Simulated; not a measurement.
# ClFH3SbSi: rigid scan of one bond length in Python

How does the energy of ClFH3SbSi change as one bond is stretched? A script is to give a rigid scan of one bond length; the system is ClFH3SbSi. SMILES: [F][Sb]([SiH3])[Cl].

Program: an electronic-structure code, driven from Python. Level of theory: PBE/def2-SVP. These are calculated values, not measurements.

**1. Starting point**

Bond lengths: F1–Sb2 2.021 Å, Sb2–Si3 2.510 Å, Sb2–Cl4 2.455 Å, Si3–H5 1.502 Å, Si3–H6 1.501 Å, Si3–H7 1.429 Å. Angles: F1–Sb2–Si3 91.3°, F1–Sb2–Cl4 90.2°, Si3–Sb2–Cl4 90.8°, Sb2–Si3–H5 109.3°, Sb2–Si3–H6 109.6°, Sb2–Si3–H7 112.0°, H5–Si3–H6 108.0°, H5–Si3–H7 108.7°, H6–Si3–H7 109.2°.

The script holds or builds the structure itself.

**2. Script**

scan_clfh3sbsi.py

```python
'''Stretching a bond of ClFH3SbSi, the rest held rigid.'''

from dataclasses import dataclass

import dft as az
import numpy as np


@dataclass
class Settings:
    basis: str = 'def2-SVP'
    functional: str = 'pbe'


cfg = Settings()

GEOMETRY = '''
F    -1.30840   -2.04760   -0.33800
Sb   -1.33230   -0.48140    0.93910
Si    0.27210    0.79550   -0.50880
Cl    0.53350   -1.46500    2.19570
H     1.38230   -0.11800   -0.94510
H     0.87900    1.91750    0.28170
H    -0.36490    1.33090   -1.67040
'''

molecule = az.Crystal.molecule()
for line in GEOMETRY.strip().splitlines():
    symbol, *xyz = line.split()
    molecule = molecule.atom(symbol, [float(v) for v in xyz])

symbols = [site.symbol for site in molecule.cartesian_sites]
start = np.array([site.position_ang for site in molecule.cartesian_sites])
axis = (start[0] - start[1]) / np.linalg.norm(start[0] - start[1])
moving = [0]
lengths, energies = [1.779, 1.859, 1.94, 2.021, 2.102, 2.183, 2.264, 2.385], []
for length in lengths:
    xyz = start.copy()
    xyz[moving] += (length - np.linalg.norm(start[0] - start[1])) * axis
    point = az.Crystal.molecule()
    for symbol, place in zip(symbols, xyz):
        point = point.atom(symbol, place.tolist())
    setup = (
        point.calculation()
        .basis(gaussian=cfg.basis)
        .functional(cfg.functional)
    )
    summary = setup.run(threads=1, pin='off').report
    energies.append(summary['free_energy_ev'])
    print(f'r = {length:6.3f} A  E = {energies[-1]:.5f} eV  <S^2> = {abs(summary["mean_field"]["state"]["spin_squared"]):.3f}')

# quartic fit about the minimum
fit = np.polynomial.Polynomial.fit(lengths, np.array(energies) - min(energies), 4).convert()
roots = [r.real for r in fit.deriv().roots() if abs(r.imag) < 1e-9 and fit.deriv(2)(r.real) > 0]
r_e = min(roots, key=lambda r: abs(r - lengths[int(np.argmin(energies))]))
print(f'minimum of the fit at {r_e:.4f} A, force constant {fit.deriv(2)(r_e):.2f} eV/A^2')
```

**3. What the engine is handed**

The package turns the script's settings into the engine's input (first run):

```yaml
crystal:
  periodic: [false, false, false]
  atoms:
    - { symbol: F, position_ang: [-1.3112621005330218, -1.860042600216794, -0.18506323888192278] }
    - { symbol: Sb, position_ang: [-1.3323, -0.4814, 0.9391] }
    - { symbol: Si, position_ang: [0.2721, 0.7955, -0.5088] }
    - { symbol: Cl, position_ang: [0.5335, -1.465, 2.1957] }
    - { symbol: H, position_ang: [1.3823, -0.118, -0.9451] }
    - { symbol: H, position_ang: [0.879, 1.9175, 0.2817] }
    - { symbol: H, position_ang: [-0.3649, 1.3309, -1.6704] }
basis:
  gaussian:
    orbitals: def2-SVP
hamiltonian:
  xc: pbe
```

**4. Running it**

Launch:

```sh
python scan_clfh3sbsi.py
```

The log of the run:

```text
r =  1.779 A  E = -29683.74526 eV  <S^2> = 0.000
r =  1.859 A  E = -29684.12372 eV  <S^2> = 0.000
r =  1.940 A  E = -29684.26954 eV  <S^2> = 0.000
r =  2.021 A  E = -29684.25319 eV  <S^2> = 0.000
r =  2.102 A  E = -29684.12948 eV  <S^2> = 0.000
r =  2.183 A  E = -29683.93732 eV  <S^2> = 0.000
r =  2.264 A  E = -29683.70419 eV  <S^2> = 0.000
r =  2.385 A  E = -29683.31977 eV  <S^2> = 0.000
minimum of the fit at 1.9695 A, force constant 21.64 eV/A^2
```

It took 20 s on 1 thread of Arm Neoverse V1, shared host; peak memory 0.19 GiB.

**5. What changed from run to run**

The engine's inputs for some of the other runs:

Run 4, against run 1:

```diff
@@ -4 +4 @@
-    - { symbol: F, position_ang: [-1.3112621005330218, -1.860042600216794, -0.18506323888192278] }
+    - { symbol: F, position_ang: [-1.3084002839669684, -2.047581391252468, -0.3379848261834547] }
```

Run 6, against run 1:

```diff
@@ -4 +4 @@
-    - { symbol: F, position_ang: [-1.3112621005330218, -1.860042600216794, -0.18506323888192278] }
+    - { symbol: F, position_ang: [-1.3064845224640733, -2.1731238877308945, -0.44035382264150497] }
```

Run 7, against run 1:

```diff
@@ -4 +4 @@
-    - { symbol: F, position_ang: [-1.3112621005330218, -1.860042600216794, -0.18506323888192278] }
+    - { symbol: F, position_ang: [-1.3055266417126257, -2.2358951359701074, -0.4915383208705301] }
```

**6. Run by run**

From the records of these 8 runs:

```csv
run,distance (Å),energy from run 3 (eV),SCF cycles,CPU time (s)
1,1.78,0.5243,16,2.6
2,1.86,0.1458,16,2.2
3,1.94,0.0000,17,2.4
4,2.02,0.0163,16,2.3
5,2.10,0.1401,17,2.4
6,2.18,0.3322,18,2.4
7,2.26,0.5653,20,2.8
8,2.38,0.9498,21,2.5
```

**7. What came out**

```
                        quantity     value
bond length at the fit's minimum  1.9695 Å
                   runs compared         8
                 range of energy  0.950 eV
      lowest point, distance (Å)      1.94
```

What this shows: The curve has its lowest point inside the range, at 1.94. The ends stand 0.524 and 0.95 eV above it. The distance scanned is the script's pair 1, 0. The rest of the molecule is held rigid at a force-field or estimated start geometry, and the basis set is modest; single-reference methods fail as a bond breaks. def2 sets replace the cores of elements past krypton by effective core potentials. The orbitals are restricted, so S² is zero by construction.
